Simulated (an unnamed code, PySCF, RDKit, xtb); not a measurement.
# [C2HBF3]−: a search for the lowest isomer

Task: start from the formula [C2HBF3]− (charge -1), draw up candidate structures, narrow them down in stages, and characterise the one that lies lowest at 298.15 K.

The funnel: GFN2-xTB relaxations, single points with a density functional, relaxations at PBE0-D3(BJ)/def2-SVPD, harmonic vibrations, and a last energy at a higher level. All values are calculated.

7 further runs of the same task are left out: 7 set aside as unsound or not needed.

## Step 1: Candidates

A program enumerates the bonding patterns with one Lewis structure each (two rings at most, one unusual centre or charged pair), with their diastereomers. O–O, O–halogen and N–halogen bonds and N–N–N chains are not drawn. That gives 41 candidates.

c007 F[BH-]=C=C(F)F; c016 C#C[B-](F)(F)F; c018 F/B=C(\F)[CH-]F; c027 FB/C(F)=[C-]\F; c044 [C]=C[B-](F)(F)F; c052 C#[B-]C(F)(F)F; c085 [C]=[BH-]C(F)(F)F (triplet); c097 F[C@@H]1[C][B-]1(F)F (triplet); c154 F[B@@H-]1[C]C1(F)F; c159 [CH+]=[B-](F)[C-](F)F; c170 F[C@@H]1[C][B-]1(F)F; c208 FB/C(F)=[C-]/F; c237 F/[C-]=[B-](\F)[CH+]F; c275 F/[C+]=[BH-]/[C-](F)F; c277 [BH-]#CC(F)(F)F; c290 F/[C-]=[B-](/F)[CH+]F; c294 FC#C[BH-](F)F; c300 FC1=C[B-]1(F)F; c303 F[BH-]1C(F)=C1F; c360 [C]=[B-](F)C(F)F; c379 F[B-]1=CC1(F)F; c381 F/B=C/[C-](F)F; c418 FC1=[BH-]C1(F)F; c470 F[B-]1=C(F)[C@@H]1F; c476 F[B-]#CC(F)F; c515 FC#[B-]C(F)F; c543 F/[C-]=C/B(F)F; c566 [C]=C(F)[BH-](F)F; c661 [CH-]=C(F)B(F)F; c665 F/[C-]=C\B(F)F; c683 F/B=C(/F)[CH-]F; c689 [C]=[B-](F)C(F)F (triplet); c729 FC=C=[B-](F)F; c818 [C]=C(F)[BH-](F)F (triplet); c829 [C]=[BH-]C(F)(F)F; c840 FC=[B-]=C(F)F; c862 F[B@@H-]1[C]C1(F)F (triplet); c871 F/B=C\[C-](F)F; c904 [C]=C[B-](F)(F)F (triplet); c912 F/[C+]=[BH-]\[C-](F)F; and 1 more.

Candidates are built by distance geometry, with a force field where one applies, in up to four conformers (letters a to d). 6 starts with atoms placed at random are added, to find patterns that the rules miss.

## Step 2: First filter: tight binding

All 51 starts are relaxed the same way. One of them, c973a (enumerated, embedded by distance geometry and UFF), in full:

start.xyz

```xyz
7
c973a
C     -1.486073    -1.506527     0.976500
C     -0.303124    -1.402815     0.208714
B     -1.784204     0.643806     2.842226
F     -2.359299    -2.604407     0.860342
F      0.488819    -0.339751     0.308687
F     -0.091104    -2.371883    -0.762926
H     -1.881798     0.093369     2.537606
```

On the command line:

```console
$ xtb start.xyz --gfn 2 --opt --chrg -1
```

Log, shortened:

```text
* xtb version 6.7.1
[...]
          :  # basis functions                  25          :
[...]
          :  # electrons                        34          :
[...]
          :  Hamiltonian                  GFN2-xTB          :
[...]
          :  net charge                         -1          :
          :  unpaired electrons                  0          :
[...]
   *** convergence criteria satisfied after 12 iterations ***
[...]
   *** GEOMETRY OPTIMIZATION CONVERGED AFTER 55 ITERATIONS ***
[...]
   *** convergence criteria satisfied after 3 iterations ***
[...]
         ::                     SUMMARY                     ::
         :::::::::::::::::::::::::::::::::::::::::::::::::::::
         :: total energy             -20.200648950252 Eh    ::
         :: gradient norm              0.000743664496 Eh/a0 ::
         :: HOMO-LUMO gap              1.987175745527 eV    ::
         ::.................................................::
         :: SCC energy               -20.284143739705 Eh    ::
         :: -> isotropic ES            0.149943479548 Eh    ::
         :: -> anisotropic ES         -0.011134589597 Eh    ::
         :: -> anisotropic XC         -0.016278160607 Eh    ::
         :: -> dispersion             -0.004302028520 Eh    ::
         :: repulsion energy           0.083494789454 Eh    ::
         :: add. restraining           0.000000000000 Eh    ::
         :: total charge              -1.000000000000 e     ::
         :::::::::::::::::::::::::::::::::::::::::::::::::::::
[...]
        17        2.0000           -0.0992872              -2.7017 (HOMO)
        18                         -0.0262599              -0.7146 (LUMO)
[...]
     #   Z          covCN         q      C6AA      α(0)
     1   6          1.763    -0.166    36.040     9.707
     2   6          2.546     0.212    23.588     7.938
     3   5          1.605     0.044    44.649    14.082
     4   9          0.785    -0.332    12.690     4.208
     5   9          1.476    -0.130    10.529     3.834
     6   9          0.781    -0.335    12.730     4.215
     7   1          0.913    -0.293    21.357     7.229
[...]
     #   Z sym  total        # sym  WBO       # sym  WBO       # sym  WBO
 ---------------------------------------------------------------------------
     1   6      2.982 --     2      1.928     4      0.889     6      0.118
     2   6      3.634 --     1      1.928     6      0.818     5      0.805
     3   5      1.396 --     7      0.911     5      0.456
     4   9      0.974 --     1      0.889
     5   9      1.347 --     2      0.805     3      0.456
     6   9      0.972 --     2      0.818     1      0.118
     7   1      0.914 --     3      0.911
 ---------------------------------------------------------------------------
[...]
molecular dipole:
                 x           y           z       tot (Debye)
 q only:        2.082       3.290      -1.799
   full:        2.294       1.966      -2.093       9.343
molecular quadrupole (traceless):
[...]
          | TOTAL ENERGY              -20.200648950252 Eh   |
          | GRADIENT NORM               0.000743664496 Eh/α |
          | HOMO-LUMO GAP               1.987175745527 eV   |
           -------------------------------------------------
[...]
```

## Step 3: The minima found

47 of the 51 relaxations converged; 8 ended on a minimum already found. 39 distinct structures remain, the lowest 22 here:

```csv
label,start,SMILES after,spin,energy (kcal/mol),note
c016a,drawn,C#C[B-](F)(F)F,singlet,0.0,
c294a,drawn,FC#C[BH-](F)F,singlet,32.9,
c170a,drawn,FC=C=[B-](F)F,singlet,37.0,bonds changed
c044a,drawn and random,[C]=C[B-](F)(F)F,singlet,39.4,
c300a,drawn,FC1=C[B-]1(F)F,singlet,47.7,
c543a,drawn,F/[C-]=C/B(F)F,singlet,53.2,
c665a,drawn,F/[C-]=C\B(F)F,singlet,54.4,
c661a,drawn,C#CB(F)F.[F-],singlet,57.7,fell apart
c154a,drawn,F[BH-]=C=C(F)F,singlet,58.2,bonds changed
c566a,drawn,[C]=C(F)[BH-](F)F,singlet,68.1,
c303a,drawn,F[BH-]1C(F)=C1F,singlet,73.2,
c160,random,[C][C][F][BH]([F])[F] ‡,singlet,76.0,
c379a,drawn,F[B-]1=CC1(F)F,singlet,76.3,
c208b,drawn,FB/C(F)=[C-]/F,singlet,80.8,
c208a,drawn,FB/C(F)=[C-]/F,singlet,81.8,
c027a,drawn,FB/C(F)=[C-]\F,singlet,82.0,
c027b,drawn,FB/C(F)=[C-]\F,singlet,83.1,
c476a,drawn,F[B-]#CC(F)F,singlet,84.5,
c470a,drawn,F[B-]1=C(F)[C@@H]1F,singlet,84.7,
c418a,drawn,FC1=[BH-]C1(F)F,singlet,97.9,
c277a,drawn,[BH-]#CC(F)(F)F,singlet,100.3,
c904a,drawn,[C]=C[B-](F)(F)F,triplet,104.7,
```

‡ marks the bonded skeleton alone, with all bonds drawn single: no Lewis structure was assigned that passes a check against the bond lengths.

GFN2-xTB has no spin polarisation, so it can't rank spin states and is rough for open shells.

## Step 4: Single points on the low minima

A choice of the minima (the low ones first, few conformers of a pattern, up to a cap) and the lowest that fell apart get a single point at r2SCAN-D4/def2-SVPD on the tight-binding geometry, and one at HF/STO-3G for comparison. The lowest singlets are also tried as triplets at the same geometry (label ending in t). The first, c016a:

input.yaml

```yaml
crystal:
  periodic: [false, false, false]
  atoms:
    - symbol: C
      position_ang: [-0.227056, -4.030896, 1.041807]
    - symbol: C
      position_ang: [0.021034, -2.865513, 0.889053]
    - symbol: B
      position_ang: [0.336514, -1.321787, 0.669359]
    - symbol: F
      position_ang: [-0.159779, -0.544831, 1.738094]
    - symbol: F
      position_ang: [-0.255063, -0.846955, -0.519092]
    - symbol: F
      position_ang: [1.725883, -1.093992, 0.580480]
    - symbol: H
      position_ang: [-0.439725, -5.055085, 1.186892]
basis:
  gaussian: {orbitals: def2-SVPD}
total_charge: -1
hamiltonian: {xc: {name: r2SCAN}, dispersion: d4}
scf: {lower_state_search: off}
```

On the command line:

```console
$ dft run input.yaml --threads 2 --pin off --max-ram 4350MiB --events-out events.jsonl --progress --plain --runs-dir runs
```

Log, shortened:

```text
Warning: RAYON_NUM_THREADS=2 ignored (pool sized by the plan → 2); use --threads N
Functional definition: r2SCAN
  name "r2SCAN"
[...]
1116 factors; their error is unknown
[...]
mean field -10909.15207671 eV, -400.9039443302 hartree, gradient 2.8e-6 eV, S^2 0.000000; 0 other end points of the search recorded, 0 dependent functions left out
reference -10909.15208960 eV, -400.9039448040 hartree; 23, 23 occupied and 114, 114 virtual orbitals, 1116 factors
Total energy: -10909.18504267 eV, -400.9051558071 hartree
Checks for a lower state left out: stability, starts, cluster_reference, orbital_swaps, neighbouring_geometries, increment
```

Wall time 2.5 s (2 threads of Arm Neoverse V1, shared host).

Relative energies in kcal/mol, each column from its lowest structure that stays in one piece:

```csv
label,SMILES,spin,GFN2-xTB,HF/STO-3G,r2SCAN-D4/def2-SVPD
c016a,C#C[B-](F)(F)F,singlet,0.0,0.0,0.0
c044a,[C]=C[B-](F)(F)F,singlet,39.4,39.6,37.5
c170a,FC=C=[B-](F)F,singlet,37.0,52.0,44.4
c661a,C#CB(F)F.[F-],singlet,57.7,130.6,67.4
c294a,FC#C[BH-](F)F,singlet,32.9,41.0,69.4
c044at,[C]=C[B-](F)(F)F,triplet,–,–,102.2
c016at,C#C[B-](F)(F)F,triplet,–,–,126.1
c170at,FC=C=[B-](F)F,triplet,–,–,133.1
```

## Step 5: Relaxing the best candidates

3 candidates are relaxed at PBE0-D3(BJ)/def2-SVPD (chosen among the lowest in one piece). The first, c016a:

input.yaml

```yaml
crystal:
  periodic: [false, false, false]
  atoms:
    - {symbol: C, position_ang: [-0.227056, -4.030896, 1.041807]}
    - {symbol: C, position_ang: [0.021034, -2.865513, 0.889053]}
    - {symbol: B, position_ang: [0.336514, -1.321787, 0.669359]}
    - {symbol: F, position_ang: [-0.159779, -0.544831, 1.738094]}
    - {symbol: F, position_ang: [-0.255063, -0.846955, -0.519092]}
    - {symbol: F, position_ang: [1.725883, -1.093992, 0.580480]}
    - {symbol: H, position_ang: [-0.439725, -5.055085, 1.186892]}
basis:
  gaussian:
    orbitals: def2-SVPD
total_charge: -1
hamiltonian:
  xc: {name: PBE0}
  dispersion: d3bj
scf:
  lower_state_search: "off"
relax:
  f_tol: 0.003
```

On the command line:

```console
$ dft run input.yaml --threads 2 --pin off --max-ram 4350MiB --events-out events.jsonl --progress --plain --runs-dir runs
```

Log, shortened:

```text
Warning: RAYON_NUM_THREADS=2 ignored (pool sized by the plan → 2); use --threads N
[...]
Functional definition: PBE0
  name "PBE0"
[...]
1116 factors; their error is unknown
[...]
mean field -10903.13999242 eV, -400.6830043078 hartree, gradient 5.9e-6 eV, S^2 0.000000; 0 other end points of the search recorded, 0 dependent functions left out
[...]
reference -10903.14002457 eV, -400.6830054893 hartree; 23, 23 occupied and 114, 114 virtual orbitals, 1116 factors
relax step   1: F+E_penalty+E_count = -10903.23018452 eV  Δ(F+E_penalty+E_count) = +0.000e0 eV  max|allowed force component| = 1.497e0 eV/Å  Δτ_max = 0.0000 Å  (16 SCF iters, accepted)
[...]
relax step   4: F+E_penalty+E_count = -10903.27075720 eV  Δ(F+E_penalty+E_count) = -8.282e-5 eV  max|allowed force component| = 2.008e-2 eV/Å  Δτ_max = 0.0012 Å  (21 SCF iters, accepted)
[...]
relax step   5: F+E_penalty+E_count = -10903.27083691 eV  Δ(F+E_penalty+E_count) = -7.971e-5 eV  max|allowed force component| = 3.350e-4 eV/Å  Δτ_max = 0.0033 Å  (20 SCF iters, accepted)
Total energy: -10903.27086924 eV, -400.6878139422 hartree
Atom 0 at    -0.228190    -4.046078     1.047920 Å, force     0.000095    -0.000282     0.000335 eV/Å
Atom 1 at     0.016930    -2.862018     0.883261 Å, force    -0.000158     0.000234    -0.000297 eV/Å
Atom 2 at     0.341728    -1.291489     0.664511 Å, force    -0.000040     0.000102    -0.000038 eV/Å
Atom 3 at    -0.164175    -0.539447     1.748497 Å, force    -0.000058    -0.000081     0.000205 eV/Å
Atom 4 at    -0.259330    -0.837421    -0.530930 Å, force    -0.000089     0.000198    -0.000257 eV/Å
Atom 5 at     1.738542    -1.095565     0.580591 Å, force     0.000173    -0.000228     0.000071 eV/Å
Atom 6 at    -0.443697    -5.087042     1.192741 Å, force     0.000077     0.000056    -0.000019 eV/Å
Dipole moment:    -0.072694    -0.351293     0.048896 e Å
Checks for a lower state left out: stability, starts, cluster_reference, orbital_swaps, neighbouring_geometries, increment
```

Wall time 12 s (2 threads of Arm Neoverse V1, shared host).

Energy change by step (eV): 0.0000, -0.0382, -0.0405, -0.0406, -0.0407.

After the run. Bond lengths: C1–C2 1.220 Å, C2–B3 1.619 Å, B3–F4 1.413 Å, B3–F5 1.413 Å, B3–F6 1.413 Å, C1–H7 1.073 Å. Angles: C1–C2–B3 180.0°, C2–B3–F4 109.9°, C2–B3–F5 109.9°, C2–B3–F6 109.9°, F4–B3–F5 109.0°, F4–B3–F6 109.0°, F5–B3–F6 109.0°, C2–C1–H7 180.0°.

## Step 6: Ranking at PBE0-D3(BJ)/def2-SVPD

| label | spin | r2SCAN-D4/def2-SVPD (kcal/mol) | PBE0-D3(BJ)/def2-SVPD, relaxed (kcal/mol) | time |
| --- | --- | --- | --- | --- |
| c016a | singlet | 0.0 | 0.0 | 12 s |
| c044a | singlet | 37.5 | 37.0 | 51 s |
| c170a | singlet | 44.4 | 44.6 | 38 s |

c016a: Bond lengths: C1–C2 1.220 Å, C2–B3 1.619 Å, B3–F4 1.413 Å, B3–F5 1.413 Å, B3–F6 1.413 Å, C1–H7 1.073 Å. Angles: C1–C2–B3 180.0°, C2–B3–F4 109.9°, C2–B3–F5 109.9°, C2–B3–F6 109.9°, F4–B3–F5 109.0°, F4–B3–F6 109.0°, F5–B3–F6 109.0°, C2–C1–H7 180.0°.

c044a: Bond lengths: C1–C2 1.282 Å, C2–B3 1.696 Å, B3–F4 1.406 Å, B3–F5 1.394 Å, B3–F6 1.406 Å, C2–H7 1.095 Å. Angles: C1–C2–B3 124.8°, C2–B3–F4 106.9°, C2–B3–F5 112.7°, C2–B3–F6 106.9°, F4–B3–F5 110.3°, F4–B3–F6 109.5°, F5–B3–F6 110.3°, C1–C2–H7 123.7°, B3–C2–H7 111.6°.

c170a: Bond lengths: C1–C2 1.291 Å, C2–B3 1.441 Å, C1–F4 1.434 Å, B3–F5 1.379 Å, B3–F6 1.379 Å, C1–H7 1.100 Å. Angles: C1–C2–B3 174.4°, C2–C1–F4 124.3°, C2–B3–F5 124.9°, C2–B3–F6 124.9°, F5–B3–F6 110.2°, C2–C1–H7 131.5°, F4–C1–H7 104.2°.

## Step 7: Harmonic analysis of the finalists

The lowest few in one piece go on as finalists. Harmonic vibrations at PBE0-D3(BJ)/def2-SVPD test each finalist and give the zero-point energy and the thermal terms. The first, c016a:

input.yaml

```yaml
crystal:
  periodic: [false, false, false]
  atoms:
    - {symbol: C, position_ang: [-0.228190, -4.046078, 1.047920]}
    - {symbol: C, position_ang: [0.016930, -2.862018, 0.883261]}
    - {symbol: B, position_ang: [0.341728, -1.291489, 0.664511]}
    - {symbol: F, position_ang: [-0.164175, -0.539447, 1.748497]}
    - {symbol: F, position_ang: [-0.259330, -0.837421, -0.530930]}
    - {symbol: F, position_ang: [1.738542, -1.095565, 0.580591]}
    - {symbol: H, position_ang: [-0.443697, -5.087042, 1.192741]}
basis:
  gaussian: {orbitals: def2-SVPD}
hamiltonian: {xc: pbe0, dispersion: d3bj}
total_charge: -1
phonons: {}
scf: {lower_state_search: "off"}
```

On the command line:

```console
$ dft run input.yaml --threads 2 --pin off --max-ram 4350MiB --events-out events.jsonl --progress --plain --runs-dir runs
```

Log, shortened:

```text
Warning: RAYON_NUM_THREADS=2 ignored (pool sized by the plan → 2); use --threads N
[... 2 set-up lines as earlier in the session ...]
[...]
1116 factors; their error is unknown
[...]
mean field -10903.18114661 eV, -400.6845166963 hartree, gradient 4.5e-6 eV, S^2 0.000000; 0 other end points of the search recorded, 0 dependent functions left out
[...]
reference -10903.18117894 eV, -400.6845178844 hartree; 23, 23 occupied and 114, 114 virtual orbitals, 1116 factors
[...]
1116 factors; their error is unknown
mean field -10903.18111104 eV, -400.6845153890 hartree, gradient 2.4e-6 eV, S^2 0.000000; 0 other end points of the search recorded, 0 dependent functions left out
[...]
reference -10903.18114337 eV, -400.6845165774 hartree; 23, 23 occupied and 114, 114 virtual orbitals, 1116 factors
[...]
1116 factors; their error is unknown
[...]
Total energy: -10903.27086925 eV, -400.6878139424 hartree
Atom 0 at    -0.228190    -4.046078     1.047920 Å, force     0.000093    -0.000289     0.000339 eV/Å
Atom 1 at     0.016930    -2.862018     0.883261 Å, force    -0.000154     0.000249    -0.000302 eV/Å
Atom 2 at     0.341728    -1.291489     0.664511 Å, force    -0.000047     0.000104    -0.000032 eV/Å
Atom 3 at    -0.164175    -0.539447     1.748497 Å, force    -0.000058    -0.000087     0.000198 eV/Å
Atom 4 at    -0.259330    -0.837421    -0.530930 Å, force    -0.000090     0.000198    -0.000254 eV/Å
Atom 5 at     1.738542    -1.095565     0.580591 Å, force     0.000179    -0.000230     0.000071 eV/Å
Atom 6 at    -0.443697    -5.087042     1.192741 Å, force     0.000077     0.000055    -0.000019 eV/Å
Dipole moment:    -0.072694    -0.351294     0.048896 e Å
Vibrations: 168.87 168.89 381.01 381.03 435.20 524.96 524.97 631.95 631.95 676.98 1022.09 1052.03 1052.13 2157.71 3466.01 cm⁻¹, zero-point energy 0.822993 eV
Checks for a lower state left out: stability, starts, cluster_reference, orbital_swaps, neighbouring_geometries, increment
```

Run time: 89 s. Hardware: 2 threads of Arm Neoverse V1, shared host.

## Step 8: Thermal terms of the finalists

At 298.15 K and 1 atm, ideal gas, rigid rotor and harmonic oscillator:

| label | SMILES | spin | point group | lowest mode (cm⁻¹) | zero-point (kcal/mol) | G − E (kcal/mol) |
| --- | --- | --- | --- | --- | --- | --- |
| c016a | C#C[B-](F)(F)F | singlet | C3v | 169 | 19.0 | 1.1 |
| c044a | [C]=C[B-](F)(F)F | singlet | Cs | 85 | 17.4 | -1.8 |
| c170a | FC=C=[B-](F)F | singlet | Cs | 54 | 19.4 | 0.0 |

## Step 9: Energies at the top level

Single points at CCSD(T)/def2-SVPD + MP2/def2-TZVPPD - MP2/def2-SVPD on the refined geometries decide the order.

c016a, CCSD(T)/def2-SVPD:

input.yaml, as its differences from that of step 7:

```diff
@@ -12,5 +12,3 @@
   gaussian: {orbitals: def2-SVPD}
-hamiltonian: {xc: pbe0, dispersion: d3bj}
+correlation: {method: ccsd_t, frozen_orbitals: {H: 0, F: 1, C: 1, B: 1}}
 total_charge: -1
-phonons: {}
-scf: {lower_state_search: "off"}
```

On the command line:

```console
$ dft run input.yaml --threads 2 --pin off --max-ram 4350MiB --events-out events.jsonl --progress --plain --runs-dir runs
```

Log, shortened:

```text
Warning: RAYON_NUM_THREADS=2 ignored (pool sized by the plan → 2); use --threads N
Functional definition: HF
  name "HF"
[...]
1349 factors; integrals over basis functions are off by at most 8.1e-4 eV
[...]
mean field -10862.66542069 eV, -399.1955912314 hartree, gradient 9.3e-7 eV, S^2 0.000000; 0 other end points of the search recorded, 0 dependent functions left out
6 core orbitals not correlated: weight in the atoms' cores, before any rotation towards them, 1.000 or more for the frozen orbitals, at most 0.000 for the correlated occupied ones
reference -10862.66542069 eV, -399.1955912314 hartree; 17, 17 occupied and 114, 114 virtual orbitals, 1349 factors
second order -25.64081333 eV of doubles, -0.00000000 eV of singles
cycle   1  -25.30368303 eV  change    3.4e-1 eV  update   1.3e-1
[...]
cycle   9  -26.07359690 eV  change   -7.3e-6 eV  update   2.4e-5
perturbative correction -0.80706420 eV, -0.0296590622 hartree
Total energy: -10889.54608180 eV, -400.1834373066 hartree
```

Wall time 40 s (2 threads of Arm Neoverse V1, shared host); peak memory 1.1 GiB.

## Step 10: c016a at MP2/def2-TZVPPD

input.yaml, as its differences from that of step 9:

```diff
@@ -11,4 +11,4 @@
 basis:
-  gaussian: {orbitals: def2-SVPD}
-correlation: {method: ccsd_t, frozen_orbitals: {H: 0, F: 1, C: 1, B: 1}}
+  gaussian: {orbitals: def2-TZVPPD.json}
 total_charge: -1
+correlation: {method: mp2, frozen_orbitals: {H: 0, F: 1, C: 1, B: 1}}
```

The basis set def2-TZVPPD is read from a file made from the Basis Set Exchange's data (not shown).

On the command line:

```console
$ dft run input.yaml --threads 2 --pin off --max-ram 4350MiB --events-out events.jsonl --progress --plain --runs-dir runs
```

Log:

```text
Warning: RAYON_NUM_THREADS=2 ignored (pool sized by the plan → 2); use --threads N
[... 2 set-up lines as earlier in the session ...]
  exchange = exact_x
  correlation = 0
1549 factors; integrals over basis functions are off by at most 1.5e-3 eV
mean field evaluation 1: about -10872.9318 eV, gradient 3.1e1 eV
mean field evaluation 2: about -10873.0887 eV, gradient 3.2e1 eV
mean field evaluation 4: about -10875.4539 eV, gradient 4.3e0 eV
mean field evaluation 8: about -10875.5008 eV, gradient 2.7e-4 eV
mean field -10875.50083397 eV, -399.6672839692 hartree, gradient 2.5e-6 eV, S^2 0.000000; 0 other end points of the search recorded, 0 dependent functions left out
6 core orbitals not correlated: weight in the atoms' cores, before any rotation towards them, 1.000 or more for the frozen orbitals, at most 0.000 for the correlated occupied ones
reference -10875.50083397 eV, -399.6672839692 hartree; 17, 17 occupied and 225, 225 virtual orbitals, 1549 factors
second order -31.84137358 eV of doubles, -0.00000000 eV of singles
Total energy: -10907.34220755 eV, -400.8374328654 hartree
```

It took 8.7 s on 2 threads of Arm Neoverse V1, shared host.

(Continued in part 2 of 2.)
